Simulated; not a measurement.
**In: a trial structure relaxed**

Aim: relax In from this start, trigonal selenium type (P3_121, No. 152), and see where it ends.

Program: an electronic-structure code. Level of theory: DFT PBE, scalar-relativistic, plane waves, PAW. These are calculated values, not measurements.

### 1 The structure to begin with

Symmetry: P3_121, No. 152, trigonal system. Conventional cell: a = 4.348 Å, b = 4.348 Å, c = 4.933 Å, α = 90.00°, β = 90.00°, γ = 120.00°. In (site symmetry 2) has 2 In at 2.36 Å as nearest neighbours.

Coordinates:

```cif
data_structure
_symmetry_space_group_name_H-M 'P3_121'
_symmetry_Int_Tables_number 152
_cell_length_a 4.3480
_cell_length_b 4.3480
_cell_length_c 4.9330
_cell_angle_alpha 90.000
_cell_angle_beta 90.000
_cell_angle_gamma 120.000
_cell_volume 80.77
loop_
_atom_site_label
_atom_site_type_symbol
_atom_site_symmetry_multiplicity
_atom_site_Wyckoff_symbol
_atom_site_fract_x
_atom_site_fract_y
_atom_site_fract_z
_atom_site_occupancy
In1 In 3 a 0.22540 0.00000 0.33333 1
```

(A quick probe on a coarse mesh, which set the mesh and smearing, is not shown.)

### 3 A loose first relaxation

Input file input.yaml:

```yaml
crystal:
  lattice:
    - [4.3480247748, 0.0, 0.0]
    - [-2.1740123874, 3.7654999113, 0.0]
    - [0.0, 0.0, 4.9329796565]
  atoms:
    - { symbol: In, position: [0.2254, 0.0, 0.3333333333] }
    - { symbol: In, position: [0.0, 0.2254, 0.6666666667] }
    - { symbol: In, position: [0.7746, 0.7746, 0.0] }
basis:
  ecutwfc: 420
kpoints:
  mp_grid: { grid: [6, 6, 4] }
hamiltonian:
  xc: pbe
scf:
  occupations: { method: gaussian, width: 0.1 }
  lower_state_search: "off"
output:
  forces: true
  stress: true
  eigenvalues: true
relax:
  adjacent_minimum: "off"
  f_tol: 0.04
  max_steps: 70
  cell: { stress_tol: 0.4 }
```

Further runs follow: relaxing cell and atoms.

**Question.** What will these runs give?

**Answer**, as computed:

| quantity | value |
| --- | --- |
| cell (conventional) | a = 3.814 Å, b = 3.814 Å, c = 3.814 Å, α = 90.00°, β = 90.00°, γ = 90.00° |
| space group | Im-3m (No. 229) |
| volume | 27.75 Å³/atom |
| gap on the mesh | none (metal) |

**Reading.** The structure ended in another space group than at the start: P3_121 to Im-3m.

Wall times: PBE single point (3 atoms), 4.5 s; PBE cell relaxation (2 runs), 39 s to 1.7 min each. They ran on one thread (processor not recorded). This isn't a like-for-like benchmark. The program was a development build.
